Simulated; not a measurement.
# CdBrO: a trial structure relaxed, part 3 of 4

Where does CdBrO go from the start given, matlockite type (P4/nmm, No. 129)?

DFT r2SCAN, scalar-relativistic, plane waves, PAW.

### 4 Rough relaxation on the coarse mesh

input.yaml

```yaml
crystal:
  lattice:
    - [3.6439473316, 0.0, 0.0]
    - [0.0, 3.6439473316, 0.0]
    - [0.0, 0.0, 8.948743095]
  atoms:
    - { symbol: Cd, position: [0.5, 0.0, 0.1565331941] }
    - { symbol: Cd, position: [0.0, 0.5, 0.8434668059] }
    - { symbol: Br, position: [0.5, 0.0, 0.6731122081] }
    - { symbol: Br, position: [0.0, 0.5, 0.3268877919] }
    - { symbol: O, position: [0.0, 0.0, 0.0], spin: 0.94 }
    - { symbol: O, position: [0.5, 0.5, 0.0], spin: 0.94 }
basis:
  ecutwfc: 500
kpoints:
  mp_grid: { grid: [6, 6, 2] }
hamiltonian:
  xc: r2scan
scf:
  occupations: { method: gaussian, width: 0.1 }
  lower_state_search: "off"
output:
  forces: true
  stress: true
  eigenvalues: true
  populations: true
magnetization:
  spin_polarized: true
relax:
  adjacent_minimum: "off"
  f_tol: 0.04
  max_steps: 70
  cell: { stress_tol: 0.4 }
```

Command:

```bash
$ dft run input.yaml --threads 1 --pin off --max-ram 2560MiB --backend cpu --events-out ev --progress --plain --runs-dir out
```

What it wrote:

```text
Warning: RAYON_NUM_THREADS=1 ignored (pool sized by the plan → 1); use --threads N
Engine: dft, aarch64-unknown-linux-gnu
Pseudopotentials: kind: paw
Pseudopotential: Cd, paw, valence charge 20, recommended cutoff 500 eV (meta_gga), Cd.paw
Pseudopotential: Br, paw, valence charge 7, recommended cutoff 500 eV (meta_gga), Br.paw
Pseudopotential: O, paw, valence charge 6, recommended cutoff 500 eV (meta_gga), O.paw
Functional definition: r2SCAN
  parameter k0 = 0.174
  parameter k1 = 0.065
  parameter a1 = 4.9479
  exchange = r2scan_x(k0 = k0, k1 = k1, a1 = a1)
  correlation = r2scan_c
Crystal: 6 atoms, lattice volume = 118.825 Å³
Basis set: ecut = 500 eV, 3017 PW (Γ), exchange–correlation on 108×108×288 points (64 copies of the dense FFT grid, shifted against one another)
Bands: 41, of which v1, the nominal top of the filled ones, is band 33 counted from 1 (32 counted from 0)
Symmetry: 16 space group operations
Space group: P4/nmm (ITA 129), of the structure as read, at distance tolerance 4.9e-5 Å
Magnetic group: BNS 129.411 (UNI 1071), of the structure as read, at distance tolerance 4.9e-5 Å
k-points: 20 of 72
Non-local potential: Cd, projectors of the file, l = 0: 3, l = 1: 2, l = 2: 2, l = 3: 1
Non-local potential: Br, projectors of the file, l = 0: 2, l = 1: 2, l = 2: 2
Non-local potential: O, projectors of the file, l = 0: 2, l = 1: 2, l = 2: 1
PAW form: soft (Blöchl's): semilocal exchange-correlation on the pseudo side does not see the compensation charge
PAW frozen core: Cd, regenerated for the run's functional (the file was generated under x = pbe(κ = 0.804, μ = 0.2195149727645171), c = pbe(β = 0.06672455060314922))
PAW frozen core: Br, regenerated for the run's functional (the file was generated under x = pbe(κ = 0.804, μ = 0.2195149727645171), c = pbe(β = 0.06672455060314922))
PAW frozen core: O, regenerated for the run's functional (the file was generated under x = pbe(κ = 0.804, μ = 0.2195149727645171), c = pbe(β = 0.06672455060314922))
PAW one-centre angular grid: Cd, 590 points (default); XC on 160 Gauss nodes
PAW one-centre angular grid: Br, 302 points (default); XC on 160 Gauss nodes
PAW one-centre angular grid: O, 302 points (default); XC on 160 Gauss nodes
Initial density: superposition of atomic densities (chi_scale 0.1, normalization cell, long waves kept (reshape's long-wave potential 0.49 eV rms))
Starting moments: Σ|m| = 1.88 μB on 2 of 6 sites
Initial wavefunctions: pseudopotential atomic-orbital guess
Functional: x = r2scan, c = r2scan; τ floored in thin density (d = 2e-4 eV/Å³)
SCF iter   1: F=-23249.861677 eV  HF=-23259.496340 eV  |F-HF|=9.63e0  |Δ(HF+E_count)|=         —  Δρ=4.44e-2 (↑4.06e-2 ↓4.44e-2)  dr2=1.08e1  dr2_τ=4.31e-2  dr2_m=5.89e-2  M=1.694 μB ∫|m|=1.908 μB  β_m=1.00  ethr=3.10e-3  ⟨swp⟩=6.5  Hψ=6627  notcnv=0  defer=5
preconditioner: auto → Kerker (q_TF=auto, 2.474 Å⁻¹)  [metal: Δε(μ)=0.042 eV  Ē_g=13.535 eV  σ=0.100 eV  W_gap=0.23  n_scr=30 (ndim 8)  ℏωp=24.1 eV  f_vac=0.079  D(μ)=3.17/eV (n_scr^D=18)]
spin=Collinear: Kerker preconditioning applied to the charge; magnetization (m = ρ↑ − ρ↓) channel mixes plain (no charge-response kernel on spin).
SCF iter   2: F=-23254.534476 eV  HF=-23258.040500 eV  |F-HF|=3.51e0  |Δ(HF+E_count)|=    1.46e0  Δρ=2.77e-2 (↑1.92e-2 ↓2.77e-2)  dr2=4.23e0  dr2_τ=3.96e-2  dr2_m=7.66e-2  M=1.998 μB ∫|m|=2.169 μB  β_m=1.00  ethr=3.10e-3  ⟨swp⟩=2.0  Hψ=3140  notcnv=0  defer=121  κ⁻¹=1.0e0(r=1)
SCF iter   3: F=-23256.656196 eV  HF=-23257.405685 eV  |F-HF|=7.49e-1  |Δ(HF+E_count)|=   6.35e-1  Δρ=1.03e-2 (↑1.03e-2 ↓9.91e-3)  dr2=1.13e0  dr2_τ=1.51e-2  dr2_m=7.18e-3  M=2.000 μB ∫|m|=2.193 μB  β_m=0.30  ethr=3.10e-3  ⟨swp⟩=2.6  Hψ=3064  notcnv=0  defer=121  κ⁻¹=9.2e-3(r=2)
SCF iter   4: F=-23257.208640 eV  HF=-23257.371485 eV  |F-HF|=1.63e-1  |Δ(HF+E_count)|=   3.42e-2  Δρ=1.33e-2 (↑6.31e-3 ↓1.33e-2)  dr2=3.35e-1  dr2_τ=1.02e-2  dr2_m=3.29e-2  M=1.846 μB ∫|m|=2.075 μB  β_m=0.30  ethr=1.71e-3  ⟨swp⟩=3.0  Hψ=3101  notcnv=0  defer=122  κ⁻¹=5.1e-3(r=3)
SCF iter   5: F=-23257.062510 eV  HF=-23257.369314 eV  |F-HF|=3.07e-1  |Δ(HF+E_count)|=   2.17e-3  Δρ=4.34e-3 (↑4.34e-3 ↓4.33e-3)  dr2=3.74e-1  dr2_τ=5.71e-3  dr2_m=2.30e-3  M=1.998 μB ∫|m|=2.190 μB  β_m=1.00  ethr=5.07e-4  ⟨swp⟩=2.1  Hψ=2881  notcnv=0  defer=122  κ⁻¹=5.5e-4(r=4)
SCF iter   6: F=-23257.177116 eV  HF=-23257.370742 eV  |F-HF|=1.94e-1  |Δ(HF+E_count)|=   1.43e-3  Δρ=4.72e-3 (↑4.72e-3 ↓3.76e-3)  dr2=2.38e-1  dr2_τ=7.06e-4  dr2_m=6.97e-4  M=1.996 μB ∫|m|=2.206 μB  β_m=0.30  ethr=5.07e-4  ⟨swp⟩=1.4  Hψ=2141  notcnv=0  defer=122  κ⁻¹=2.3e-4(r=5)
SCF iter   7: F=-23257.367660 eV  HF=-23257.365864 eV  |F-HF|=1.80e-3  |Δ(HF+E_count)|=   4.88e-3  Δρ=4.46e-3 (↑2.86e-3 ↓4.46e-3)  dr2=2.20e-2  dr2_τ=1.82e-3  dr2_m=1.15e-2  M=1.938 μB ∫|m|=2.170 μB  β_m=0.30  ethr=3.61e-4  ⟨swp⟩=2.0  Hψ=1862  notcnv=0  defer=122  κ⁻¹=1.8e-5(r=6)
SCF iter   8: F=-23257.369654 eV  HF=-23257.374658 eV  |F-HF|=5.00e-3  |Δ(HF+E_count)|=   8.79e-3  Δρ=4.16e-3 (↑1.35e-3 ↓4.16e-3)  dr2=1.69e-2  dr2_τ=2.73e-4  dr2_m=6.34e-3  M=1.959 μB ∫|m|=2.187 μB  β_m=0.30  ethr=3.33e-5  ⟨swp⟩=2.2  Hψ=2773  notcnv=0  defer=122  κ⁻¹=1.0e-5(r=7)
SCF iter   9: F=-23257.375709 eV  HF=-23257.376691 eV  |F-HF|=9.83e-4  |Δ(HF+E_count)|=   2.03e-3  Δρ=1.88e-3 (↑1.88e-3 ↓1.06e-3)  dr2=5.66e-3  dr2_τ=2.29e-4  dr2_m=1.71e-3  M=1.985 μB ∫|m|=2.207 μB  β_m=1.00  ethr=2.57e-5  ⟨swp⟩=2.0  Hψ=2714  notcnv=0  defer=122  κ⁻¹=7.6e-6(r=8)
SCF iter  10: F=-23257.379330 eV  HF=-23257.380245 eV  |F-HF|=9.15e-4  |Δ(HF+E_count)|=   3.55e-3  Δρ=1.47e-3 (↑4.69e-4 ↓1.47e-3)  dr2=2.88e-3  dr2_τ=1.49e-4  dr2_m=9.26e-4  M=1.991 μB ∫|m|=2.221 μB  β_m=0.30  ethr=8.58e-6  ⟨swp⟩=2.3  Hψ=2822  notcnv=0  defer=122  κ⁻¹=1.9e-6(r=8)
SCF iter  11: F=-23257.379917 eV  HF=-23257.380884 eV  |F-HF|=9.67e-4  |Δ(HF+E_count)|=   6.39e-4  Δρ=1.15e-3 (↑4.01e-4 ↓1.15e-3)  dr2=2.20e-3  dr2_τ=1.74e-5  dr2_m=5.88e-4  M=1.993 μB ∫|m|=2.223 μB  β_m=1.20  ethr=4.37e-6  ⟨swp⟩=1.0  Hψ=1705  notcnv=0  defer=122
Mixer restart at iter 11: flushing history
spin-set hold released at iteration 11 (site moments contracting): the magnetisation degrees of freedom join the quasi-Newton model from the next iteration; the mixer history was flushed
SCF iter  12: F=-23257.379948 eV  HF=-23257.381498 eV  |F-HF|=1.55e-3  |Δ(HF+E_count)|=   6.14e-4  Δρ=4.99e-4 (↑2.61e-4 ↓4.99e-4)  dr2=2.18e-3  dr2_τ=8.83e-6  dr2_m=2.94e-5  M=1.997 μB ∫|m|=2.229 μB  β_m=1.20  ethr=3.33e-6  ⟨swp⟩=1.6  Hψ=2252  notcnv=0  defer=122  κ⁻¹=1.0e0(r=1)
SCF iter  13: F=-23257.381352 eV  HF=-23257.381570 eV  |F-HF|=2.17e-4  |Δ(HF+E_count)|=   7.17e-5  Δρ=2.31e-4 (↑2.31e-4 ↓1.99e-4)  dr2=5.87e-4  dr2_τ=3.78e-6  dr2_m=1.02e-5  M=1.998 μB ∫|m|=2.229 μB  β_m=1.20  ethr=3.31e-6  ⟨swp⟩=1.3  Hψ=1726  notcnv=0  defer=122  κ⁻¹=4.6e-1(r=2)
SCF iter  14: F=-23257.381791 eV  HF=-23257.381711 eV  |F-HF|=7.99e-5  |Δ(HF+E_count)|=   1.41e-4  Δρ=1.50e-4 (↑1.26e-4 ↓1.50e-4)  dr2=1.15e-4  dr2_τ=8.19e-7  dr2_m=2.24e-6  M=1.997 μB ∫|m|=2.227 μB  β_m=1.20  ethr=8.90e-7  ⟨swp⟩=1.6  Hψ=1780  notcnv=0  defer=122  κ⁻¹=2.2e-2(r=3)
SCF iter  15: F=-23257.381838 eV  HF=-23257.381830 eV  |F-HF|=8.53e-6  |Δ(HF+E_count)|=   1.19e-4  Δρ=1.01e-4 (↑7.69e-5 ↓1.01e-4)  dr2=5.94e-5  dr2_τ=4.79e-7  dr2_m=1.28e-6  M=1.997 μB ∫|m|=2.226 μB  β_m=1.20  ethr=1.75e-7  ⟨swp⟩=2.0  Hψ=2352  notcnv=0  defer=122  κ⁻¹=9.3e-3(r=4)
SCF iter  16: F=-23257.381872 eV  HF=-23257.381874 eV  |F-HF|=1.63e-6  |Δ(HF+E_count)|=   4.41e-5  Δρ=4.73e-5 (↑4.73e-5 ↓4.38e-5)  dr2=7.60e-6  dr2_τ=6.83e-8  dr2_m=1.86e-7  M=1.997 μB ∫|m|=2.225 μB  β_m=1.20  ethr=9.00e-8  ⟨swp⟩=2.0  Hψ=2516  notcnv=0  defer=122  κ⁻¹=1.2e-3(r=5)
SCF iter  17: F=-23257.381874 eV  HF=-23257.381872 eV  |F-HF|=1.75e-6  |Δ(HF+E_count)|=   2.11e-6  Δρ=2.47e-5 (↑2.47e-5 ↓2.40e-5)  dr2=2.63e-6  dr2_τ=2.46e-8  dr2_m=2.24e-8  M=1.997 μB ∫|m|=2.225 μB  β_m=1.20  ethr=1.15e-8  ⟨swp⟩=2.2  Hψ=2039  notcnv=0  defer=122  κ⁻¹=7.2e-4(r=6)
SCF iter  18: F=-23257.381874 eV  HF=-23257.381873 eV  |F-HF|=1.22e-6  |Δ(HF+E_count)|=   1.24e-6  Δρ=1.49e-5 (↑1.38e-5 ↓1.49e-5)  dr2=5.99e-7  dr2_τ=9.11e-9  dr2_m=1.16e-8  M=1.997 μB ∫|m|=2.226 μB  β_m=1.20  ethr=3.98e-9  ⟨swp⟩=2.2  Hψ=2490  notcnv=0  defer=122  κ⁻¹=1.8e-4(r=7)
SCF iter  19: F=-23257.381874 eV  HF=-23257.381874 eV  |F-HF|=2.59e-7  |Δ(HF+E_count)|=   1.13e-6  Δρ=1.17e-5 (↑8.19e-6 ↓1.17e-5)  dr2=2.72e-7  dr2_τ=3.46e-9  dr2_m=5.20e-9  M=1.997 μB ∫|m|=2.226 μB  β_m=1.20  ethr=9.07e-10  ⟨swp⟩=2.0  Hψ=2483  notcnv=0  defer=122  κ⁻¹=5.4e-5(r=8)
SCF iter  20: F=-23257.381875 eV  HF=-23257.381875 eV  |F-HF|=2.02e-8  |Δ(HF+E_count)|=   3.14e-7  Δρ=6.08e-6 (↑4.72e-6 ↓6.08e-6)  dr2=8.83e-8  dr2_τ=4.54e-10  dr2_m=1.07e-9  M=1.997 μB ∫|m|=2.226 μB  ethr=1.52e-10  ⟨swp⟩=10.0  Hψ=7823  notcnv=0
SCF 1 converged in 20 iterations: F = -23257.381875 eV  dr2 = 8.83e-8
relax step   1: F+E_penalty+E_count = -23257.38187453 eV  Δ(F+E_penalty+E_count) = +0.000e0 eV  max|allowed force component| = 4.572e-2 eV/Å  Δτ_max = 0.0000 Å  P = -0.106 GPa  Ω = 118.825 Å³  (20 SCF iters, dr2 threshold 1.00e-7 eV, accepted)
[... 19 lines left out ...]
relax step   2: F+E_penalty+E_count = -23257.38216946 eV  Δ(F+E_penalty+E_count) = -2.949e-4 eV  max|allowed force component| = 2.757e-2 eV/Å  Δτ_max = 0.0114 Å  P = -0.019 GPa  Ω = 119.051 Å³  energy of the carried Pulay correction = -9.451e-5 eV  (10 SCF iters, dr2 threshold 1.31e-7 eV, accepted)
[... 13 lines left out ...]
relax step   3: F+E_penalty+E_count = -23257.38226805 eV  Δ(F+E_penalty+E_count) = -9.859e-5 eV  max|allowed force component| = 2.754e-2 eV/Å  Δτ_max = 0.0000 Å  P = -0.019 GPa  Ω = 119.051 Å³  stress off target by 5.34e-2 GPa  SCF on the basis re-selected at this cell (its energy is not comparable with the rows above)  (8 SCF iters)
basis re-selected at this cell: Δ(F+E_penalty+E_count) = -9.859e-5 eV, ΔP = +0.000 GPa vs the last step (what re-selecting the basis moved, of the pressure what is left beyond the Pulay correction that the steps carried, after the strain that the cell walked since its last selection, with what the two solves' SCF thresholds leave and, on support functions, any second-order correction that the steps lacked; it is no measure of the basis error at this ecutwfc). This SCF's stress stands 5.34e-2 GPa from its target on what of the cell is left free (relax.cell.stress_tol is 4.00e-1 GPa) and its largest allowed force component is 2.75e-2 eV/Å (relax.f_tol is 4.00e-2 eV/Å): within both
SCF converged after 8 iterations
Stability not checked: this state was not tested for a lower state beside it, because the mixer in use, unlike msr1, does not test its closes by its own steps (another_mixer; see scf.mixing.algorithm and scf.lower_state_search)
Magnetization: 1.9978 μB (33.9989 up, 32.0011 down)
Absolute magnetization: 2.2268 μB (∫|ρ↑−ρ↓|, with the PAW one-centre terms)
Spin contamination: 0.0257 ħ² per cell (⟨S²⟩ above its minimum at these occupations)
Per-site moments (μB) at R_I (Å): [(0.028923564022612466, 0.9469423762580195), (0.028923564022612598, 0.9469423762580197), (0.13266057486836672, 1.234854835269755), (0.13266057486836674, 1.234854835269755), (0.8462952905378303, 0.9469423762580195), (0.8462952905378304, 0.9469423762580195)]
Free energy (F): -23257.382268 eV
Harris-Foulkes:  -23257.382268 eV  (|F-HF|=1.24e-10)
Internal energy: -23257.365758 eV  (E = F + TS)
E sigma→0 (E₀):  -23257.374013 eV
Entropy (-TS):   -0.016510 eV (-2.752 meV/atom)
Fermi energy:    5.951952 eV
--- Per-component energies (eV) ---
  E_band       = -1089.931483
  E_kinetic    = 1622.952141
  E_local      = -11950.185665  (includes V_loc(G=0)·N_el)
  E_nonlocal   = 310.358293
  E_hartree    = 5507.599256
  E_xc         = -980.214400
  E_vxc        = -924.402266  (∫ρ·V_xc dr)
  E_paw        = -13075.582169  (= ΣΔE_a)
  E_vpaw       = -1222.576565  (= ΣTr[D̂ρ^β])
  E_aug_tail   = 0.001975  (compensation charges beyond the density's cutoff)
  E_vtau       = 58.723109  (kinetic-family band-sum trace: ∫τ·v_τ [+ j·A + Jᵃ·Aᵃ] dr)
  E_ewald      = -4690.785379
  E_core_change = -1.509811  (= ΣΔE_core)
  E_smearing   = -0.016510  (= −TS)
  E_closure    = -0.000000  (closes the sum)
  Σ components = -23257.382268   (vs F -23257.382268, Δ=0.00e0)
--- Forces (eV/Å), atoms counted from 1 ---
  atom   1  Cd    -0.00000000     0.00000000    -0.02754490
  atom   2  Cd     0.00000000    -0.00000000     0.02754490
  atom   3  Br    -0.00000000     0.00000000    -0.01799849
  atom   4  Br     0.00000000    -0.00000000     0.01799849
  atom   5  O     -0.00000000    -0.00000000    -0.00000000
  atom   6  O      0.00000000     0.00000000     0.00000000
  max |Σ_I F_I| component: 3.47e-18 eV/Å
--- Stress (GPa, compression-positive) ---
       -0.001925      -0.000000      -0.000000
       -0.000000      -0.001925       0.000000
       -0.000000       0.000000      -0.053403
  P = ⅓ Tr σ = -0.0191 GPa (-0.191 kbar)
--- Band table (eV; the first three rows and the last of 40) ---
  k-point 0 ↑: bands = ["-97.4383", "-97.4383", "-57.6256", "-57.6241", "-57.6115", "-57.6115", "-57.6111", "-57.6111", "-13.5293", "-11.9427", "-8.3616", "-8.2256", "-1.6387", "-1.6387", "-1.5403", "-1.2478", "-0.9959", "-0.9959", "-0.9381", "-0.7678", "-0.7218", "-0.6832", "1.6940", "2.6464", "2.6464", "3.4056", "4.6635", "4.6635", "5.1095", "5.2696", "5.4315", "5.4315", "5.4909", "5.4909", "8.7459", "10.3049", "13.8468", "14.9914", "15.4017", "15.7409", "16.7437"]
[... 3 lines left out ...]
--- Relaxed structure (2 steps of the walk, 2 accepted, 1 SCFs on fresh bases) ---
  F+E_penalty+E_count = -23257.38226805 eV   max|allowed force component| = 2.754e-2 eV/Å   (the final SCF, on the basis selected at the relaxed cell)
  cell:  # Å, volume = 119.0507 Å³
    - [3.648297546256281, 7.137517294970148e-35, -8.029706956841416e-35]
    - [0.0, 3.648297546256281, 3.568758647485074e-35]
    - [-1.971921604403578e-34, 8.764096019571456e-35, 8.944405901668244]
  atoms:
    - { symbol: Cd, position: [0.5, -2.2022020000190158e-36, 0.15581577739493985] }
    - { symbol: Cd, position: [6.991991350060382e-35, 0.5, 0.8441842226050601] }
    - { symbol: Br, position: [0.5, 1.1011010000095089e-35, 0.6743880433680106] }
    - { symbol: Br, position: [-1.3158156950113631e-34, 0.5, 0.32561195663198933] }
    - { symbol: O, position: [7.157156500061808e-35, -8.808808000076071e-36, 1.9010916946454796e-34] }
    - { symbol: O, position: [0.5, 0.5, -1.7576130761816695e-34] }
--- Löwdin populations: 6 sites ---
  site symbol       q [e]    m [muB]
     0     Cd     18.5333    -0.0093
     1     Cd     18.5333    -0.0093
     2     Br      7.4938     0.1520
     3     Br      7.4938     0.1520
     4      O      6.8123     0.8815
     5      O      6.8123     0.8815
  spilling = 0.004866 (of n_electrons = 66.000000)
```

Wall time 2.6 min (1 thread of Arm Neoverse V1, shared host); peak memory 0.72 GiB.

Relaxation path:

| step | E - E(step 1) (eV/cell) | largest force component (eV/Å) | pressure (GPa) | volume (Å³) |
| --- | --- | --- | --- | --- |
| 1 | 0.0000 | 0.0457 | -0.11 | 118.82 |
| 2 | -0.0003 | 0.0276 | -0.02 | 119.05 |
| 3 | -0.0004 | 0.0275 | -0.02 | 119.05 |

Step 1 is the start. Step 3 repeats the geometry before it on a plane-wave basis chosen anew for that cell, so its energy need not be comparable with the rows above.

|  | before | after | change |
| --- | --- | --- | --- |
| a (Å) | 3.644 | 3.648 | +0.1 % |
| b (Å) | 3.644 | 3.648 | +0.1 % |
| c (Å) | 8.949 | 8.944 | 0.0 % |
| volume (Å³/atom) | 19.80 | 19.84 | +0.2 % |
| shortest distance (Å) | 2.298 | 2.296 | -0.1 % |
| space group (0.01 Å) | P4/nmm | P4/nmm | same |

Forces and stress were held to the start's 16 operations: a distortion of lower symmetry was not tested.

Per atom:

```tsv
atom	moment in the atom's sphere (μB)	Löwdin electrons
Cd1	0.03	18.53
Cd2	0.03	18.53
Br3	0.13	7.49
Br4	0.13	7.49
O5	0.85	6.81
O6	0.85	6.81
```

The Löwdin counts miss 0.32 of the 66 electrons, which the atomic orbitals do not span, so they are no charges.

(Continued in part 4 of 4.)
